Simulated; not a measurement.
# CH8GeSi: vertical spin-state energies, by script

Which spin state of CH8GeSi lies lowest at this geometry? Wanted for CH8GeSi: vertical spin-state energies. SMILES: C[SiH2][GeH3].

All numbers are computed with an electronic-structure code, driven from Python. Level of theory: r2SCAN+D4/def2-SVP.

## Step 1: Starting point

Bond lengths: C1–Si2 1.812 Å, Si2–Ge3 2.281 Å, C1–H4 1.109 Å, C1–H5 1.108 Å, C1–H6 1.123 Å, Si2–H7 1.472 Å, Si2–H8 1.425 Å, Ge3–H9 1.598 Å, Ge3–H10 1.566 Å, Ge3–H11 1.555 Å. Angles (14 of 18 angles, heavy atoms first): C1–Si2–Ge3 108.0°, C1–Si2–H7 109.9°, C1–Si2–H8 110.8°, Ge3–Si2–H7 108.5°, Ge3–Si2–H8 108.8°, Si2–C1–H4 110.7°, Si2–C1–H5 113.0°, Si2–C1–H6 113.3°, Si2–Ge3–H9 111.1°, Si2–Ge3–H10 110.9°, Si2–Ge3–H11 110.9°, H7–Si2–H8 110.7°, H4–C1–H5 103.2°, H4–C1–H6 106.7°.

The script holds or builds the structure itself.

## Step 2: Script

The input, ch8gesi.py:

```python
"""Gap between spin states of CH8GeSi at one geometry."""

import dft as az

geometry = (
    az.Crystal.molecule()
    .atom("C", [-0.9841, 1.2458, -0.3875])
    .atom("Si", [-0.5004, -0.493, -0.554])
    .atom("Ge", [1.3103, -0.8518, 0.7864])
    .atom("H", [-1.841, 1.479, -1.051])
    .atom("H", [-0.1996, 1.9475, -0.7322])
    .atom("H", [-1.2986, 1.522, 0.6546])
    .atom("H", [-0.1147, -0.7739, -1.947])
    .atom("H", [-1.5577, -1.354, -0.1397])
    .atom("H", [0.9692, -0.5291, 2.3139])
    .atom("H", [2.5, 0.0819, 0.3802])
    .atom("H", [1.7818, -2.3314, 0.6968])
)

model = geometry.calculation().basis(gaussian="def2-SVP").functional("r2scan", dispersion="d4")
found = {}
for unpaired in [0, 2]:
    rep = model.spin("collinear", total=unpaired).run().report
    s = unpaired / 2
    found[unpaired] = rep["free_energy_ev"]
    print(f"2S+1 = {unpaired + 1}: E = {found[unpaired]:.5f} eV, <S^2> = {abs(rep['mean_field']['state']['spin_squared']):.3f} (pure state {s * (s + 1):.2f})")
lowest = min(found, key=found.get)
for unpaired, e in found.items():
    print(f"multiplicity {unpaired + 1}: {96.485332 * (e - found[lowest]):.1f} kJ/mol above the lowest")
```

## Step 3: What the engine is handed

The package turns the script's settings into the engine's input (first run):

```yaml
crystal:
  periodic: [false, false, false]
  atoms:
    - { symbol: C, position_ang: [-0.9841, 1.2458, -0.3875] }
    - { symbol: Si, position_ang: [-0.5004, -0.493, -0.554] }
    - { symbol: Ge, position_ang: [1.3103, -0.8518, 0.7864] }
    - { symbol: H, position_ang: [-1.841, 1.479, -1.051] }
    - { symbol: H, position_ang: [-0.1996, 1.9475, -0.7322] }
    - { symbol: H, position_ang: [-1.2986, 1.522, 0.6546] }
    - { symbol: H, position_ang: [-0.1147, -0.7739, -1.947] }
    - { symbol: H, position_ang: [-1.5577, -1.354, -0.1397] }
    - { symbol: H, position_ang: [0.9692, -0.5291, 2.3139] }
    - { symbol: H, position_ang: [2.5, 0.0819, 0.3802] }
    - { symbol: H, position_ang: [1.7818, -2.3314, 0.6968] }
basis:
  gaussian:
    orbitals: def2-SVP
hamiltonian:
  xc: r2scan
  dispersion: d4
magnetization:
  spin_polarized: true
  initial_magnetization: 0.0
```

## Step 4: Launch

Command:

```bash
$ python ch8gesi.py
```

Output:

```text
2S+1 = 1: E = -65551.19818 eV, <S^2> = 0.000 (pure state 0.00)
2S+1 = 3: E = -65544.77251 eV, <S^2> = 2.006 (pure state 2.00)
multiplicity 1: 0.0 kJ/mol above the lowest
multiplicity 3: 620.0 kJ/mol above the lowest
```

Run time: 54 s. Hardware: 1 thread of Arm Neoverse V2, shared host; peak memory 0.36 GiB.

## Step 5: What changed from run to run

The engine's inputs for the other runs:

Run 2, against run 1:

```diff
@@ -23 +23 @@
-  initial_magnetization: 0.0
+  initial_magnetization: 2.0
```

Lines on the test bed's own set-up are left out of the output.

## Step 6: The runs side by side

The 2 runs, in the order started:

| run | 2S+1 | energy from run 1 (eV) | <S²> | SCF cycles | CPU time (s) |
| --- | --- | --- | --- | --- | --- |
| 1 | 1 | 0.0000 | 0.00 | 16 | 10 |
| 2 | 3 | 6.4257 | 2.01 | 75 | 43 |

## Step 7: Results

| quantity | value |
| --- | --- |
| runs compared | 2 |
| lowest | run 1 (2S+1 = 1) |
| next above it by | 6.426 eV |

**Reading.** In order: multiplicity 1 (+0.00 eV) and multiplicity 3 (+6.43 eV), all at the one geometry. The geometry is a force-field or estimated start, not a minimum of this method, and the basis set is short of its limit. All parts are taken at fixed geometry, without zero-point energy.
